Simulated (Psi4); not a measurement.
**GeH3O (SMILES [O][GeH3]) at UB3LYP/def2-TZVPD (ints tolerance 1e-06, sweep point 3)**

Aim: the vertical ionisation energy of GeH3O at UB3LYP/def2-TZVPD (ints tolerance 1e-06, sweep point 3), from 2 runs. Input form: a Python script.

The calculation is run with Psi4 1.11.

4 further runs of the same task are left out: 4 set aside as unsound or not needed.

### Step 1. The molecule

The species is GeH3O (5 atoms), meant as a doublet with charge 0. As SMILES, `[O][GeH3]`. The shape is that of a PBE0-D4/def2-TZVP optimisation.

Bond lengths: O1–Ge2 1.795 Å, Ge2–H3 1.536 Å, Ge2–H4 1.536 Å, Ge2–H5 1.537 Å. Angles: O1–Ge2–H3 109.7°, O1–Ge2–H4 109.7°, O1–Ge2–H5 102.4°, H3–Ge2–H4 111.5°, H3–Ge2–H5 111.6°, H4–Ge2–H5 111.6°.

### Step 2. A single-point energy at UB3LYP/def2-TZVPD (ints tolerance 1e-06, sweep point 3)

Contents of job.py:

```python
import psi4

psi4.set_memory(1600000000)
psi4.set_num_threads(1)
psi4.set_output_file('run.log', False)

mol = psi4.geometry("""
0 2
O     -1.443900     0.418600     0.777300
Ge     0.072300    -0.056300    -0.056900
H     -0.162200    -0.091200    -1.574700
H      0.548000    -1.418100     0.471500
H      1.035700     1.073400     0.341400
symmetry c1
""")

options = {'basis': 'def2-TZVPD', 'reference': 'uks', 'puream': True, 'scf_type': 'direct', 'dft_radial_points': 99, 'dft_spherical_points': 590, 'ints_tolerance': 1e-06, 'maxiter': 100}
psi4.set_options(options)

e_tot, wfn = psi4.energy('b3lyp', molecule=mol, return_wfn=True)
print(f'total energy {e_tot:.8f} hartree = {e_tot * 27.211386:.5f} eV')
```

The run is started by

```console
$ python job.py
```

run.log:

```text
[...]
  Running in c1 symmetry.
[...]
  Nuclear repulsion =  113.909881399441815
[...]
  Multiplicity = 2
[...]
  Nalpha       = 22
  Nbeta        = 21
[...]
    Number of basis functions: 121
[...]
   @DF-UKS iter   1: -2152.39734657217969   -1.81325e+00   2.58926e-02 DIIS/ADIIS
[...]
   @UKS iter  12: -2154.03724491334060   -3.12530e-08   2.27187e-07 DIIS
[...]
   @S^2 Observed:                7.541668524E-01
[...]
    Orbital Energies [Eh]
    ---------------------
    Alpha Occupied:
       1A   -398.765180     2A    -49.807033     3A    -44.328170
       4A    -44.327489     5A    -44.327240     6A    -19.180557
       7A     -6.243212     8A     -4.416341     9A     -4.414273
      10A     -4.413470    11A     -1.244008    12A     -1.239160
      13A     -1.237550    14A     -1.235767    15A     -1.235364
      16A     -0.968583    17A     -0.567736    18A     -0.426302
      19A     -0.387913    20A     -0.384726    21A     -0.353452
      22A     -0.319364
    Alpha Virtual:
      23A     -0.018146    24A     -0.004978    25A      0.029922
[...]
  @UKS Final Energy: -2154.03724491334060
   => Energetics <=
    Nuclear Repulsion Energy =            113.9098813994418151
    One-Electron Energy =               -3226.5057606976988609
    Two-Electron Energy =                1029.9797012879960221
    DFT Exchange-Correlation Energy =     -71.4210669030797618
    Empirical Dispersion Energy =           0.0000000000000000
    VV10 Nonlocal Energy =                  0.0000000000000000
    Total Energy =                      -2154.0372449133410555
[...]
 Multipole Moments:
 ------------------------------------------------------------------------------------
     Multipole            Electronic (a.u.)      Nuclear  (a.u.)        Total (a.u.)
 ------------------------------------------------------------------------------------
 L = 1.  Multiply by 2.5417464519 to convert [e a0] to [Debye]
 Dipole X            :          1.2187730           -0.5033161            0.7154569
 Dipole Y            :         -0.4863967            0.2688943           -0.2175024
 Dipole Z            :         -0.7385414            0.3491948           -0.3893465
 Magnitude           :                                                    0.8430756
[...]
```

The script printed:

```text
total energy -2154.03724491 hartree = -58614.33893 eV
```

Run time: 31 s. Hardware: 1 thread of Intel Xeon Platinum 8259CL at 2.50GHz (Skylake/Cascade Lake), shared host; peak memory 1.1 GiB.

### Step 3. The singlet cation, same level

Contents of geh3o.py:

```python
import psi4

psi4.set_memory('1600 MB')
psi4.set_num_threads(1)
psi4.set_output_file('output.dat', False)

molecule = psi4.geometry("""
1 1
O     -1.443900     0.418600     0.777300
Ge     0.072300    -0.056300    -0.056900
H     -0.162200    -0.091200    -1.574700
H      0.548000    -1.418100     0.471500
H      1.035700     1.073400     0.341400
symmetry c1
""")

psi4.set_options({
    'puream': True,
    'scf_type': 'direct',
    'dft_radial_points': 99,
    'dft_spherical_points': 590,
    'ints_tolerance': 1e-06,
    'maxiter': 60,
})

e, wfn = psi4.energy("b3lyp/def2-TZVPD", molecule=molecule, return_wfn=True)
print('E =', round(e, 9))
for k, v in sorted(psi4.core.scalar_variables().items()):
    print(f'{k:45s} {v:18.10f}')
```

The run is started by

```console
$ python geh3o.py
```

output.dat:

```text
[...]
  Running in c1 symmetry.
[...]
  Nuclear repulsion =  113.909881399441815
[...]
  Multiplicity = 1
[...]
  Nalpha       = 21
  Nbeta        = 21
[...]
    Number of basis functions: 121
[...]
   @DF-RKS iter   1: -2151.97451768184010   -1.39042e+00   2.58691e-02 DIIS/ADIIS
[...]
   @RKS iter  13: -2153.57322456302700   -1.17911e-08   3.98946e-07 DIIS
[...]
    Orbital Energies [Eh]
    ---------------------
    Doubly Occupied:
       1A   -399.048740     2A    -50.090591     3A    -44.612302
       4A    -44.611237     5A    -44.610101     6A    -19.523883
       7A     -6.525755     8A     -4.700023     9A     -4.697696
      10A     -4.693577    11A     -1.527700    12A     -1.522287
      13A     -1.518493    14A     -1.517440    15A     -1.517097
      16A     -1.248602    17A     -0.839159    18A     -0.673085
      19A     -0.661295    20A     -0.658667    21A     -0.590946
[...]
  @RKS Final Energy: -2153.57322456302700
   => Energetics <=
    Nuclear Repulsion Energy =            113.9098813994418151
    One-Electron Energy =               -3214.1147602676201132
    Two-Electron Energy =                1017.7377771055118956
    DFT Exchange-Correlation Energy =     -71.1061228003609500
    Empirical Dispersion Energy =           0.0000000000000000
    VV10 Nonlocal Energy =                  0.0000000000000000
    Total Energy =                      -2153.5732245630269972
[...]
 Multipole Moments:
 ------------------------------------------------------------------------------------
     Multipole            Electronic (a.u.)      Nuclear  (a.u.)        Total (a.u.)
 ------------------------------------------------------------------------------------
 L = 1.  Multiply by 2.5417464519 to convert [e a0] to [Debye]
 Dipole X            :          1.2768907           -0.5033161            0.7735746
 Dipole Y            :         -0.2137185            0.2688943            0.0551758
 Dipole Z            :         -0.5815210            0.3491948           -0.2323262
 Magnitude           :                                                    0.8095909
[...]
```

On the terminal:

```text
E = -2153.573224563
CURRENT ENERGY                                  -2153.5732245630
CURRENT REFERENCE ENERGY                        -2153.5732245630
DD SOLVATION ENERGY                                 0.0000000000
DFT FUNCTIONAL TOTAL ENERGY                     -2153.5732245630
DFT TOTAL ENERGY                                -2153.5732245630
DFT VV10 ENERGY                                     0.0000000000
DFT XC ENERGY                                     -71.1061228004
GRID ELECTRONS ALPHA                               20.9999999657
GRID ELECTRONS BETA                                20.9999999657
GRID ELECTRONS TOTAL                               41.9999999314
NUCLEAR REPULSION ENERGY                          113.9098813994
ONE-ELECTRON ENERGY                             -3214.1147602676
PCM POLARIZATION ENERGY                             0.0000000000
PE ENERGY                                           0.0000000000
SCF ITERATION ENERGY                            -2153.5732245630
SCF ITERATIONS                                     13.0000000000
SCF TOTAL ENERGY                                -2153.5732245630
TWO-ELECTRON ENERGY                              1017.7377771055
XC GRID RADIAL POINTS                              99.0000000000
XC GRID SPHERICAL POINTS                          590.0000000000
XC GRID TOTAL POINTS                           281309.0000000000
```

It took 21 s on 1 thread of Intel Xeon Platinum 8259CL at 2.50GHz (Skylake/Cascade Lake), shared host; peak memory 1.1 GiB.

### Step 4. Summary of results

At UB3LYP/def2-TZVPD (ints tolerance 1e-06, sweep point 3):

| quantity | value |
| --- | --- |
| doublet GeH3O: total energy | -2154.03724 Eh |
| doublet GeH3O: dipole moment | 2.14 D |
| doublet GeH3O: HOMO energy (highest over α and β) | -8.16 eV |
| doublet GeH3O: LUMO energy (lowest over α and β) | -4.73 eV |
| doublet GeH3O: ⟨S²⟩ | 0.754 |
| singlet cation: total energy | -2153.57322 Eh |
| singlet cation: HOMO energy | -16.08 eV |
| singlet cation: LUMO energy | -14.92 eV |
| singlet cation: HOMO–LUMO gap | 1.16 eV |
| vertical ionisation energy (to the singlet cation) | 12.627 eV |

Removing an electron at fixed nuclei costs 12.63 eV (291 kcal/mol). Only the singlet of the ionised species was computed; a triplet could lie lower.
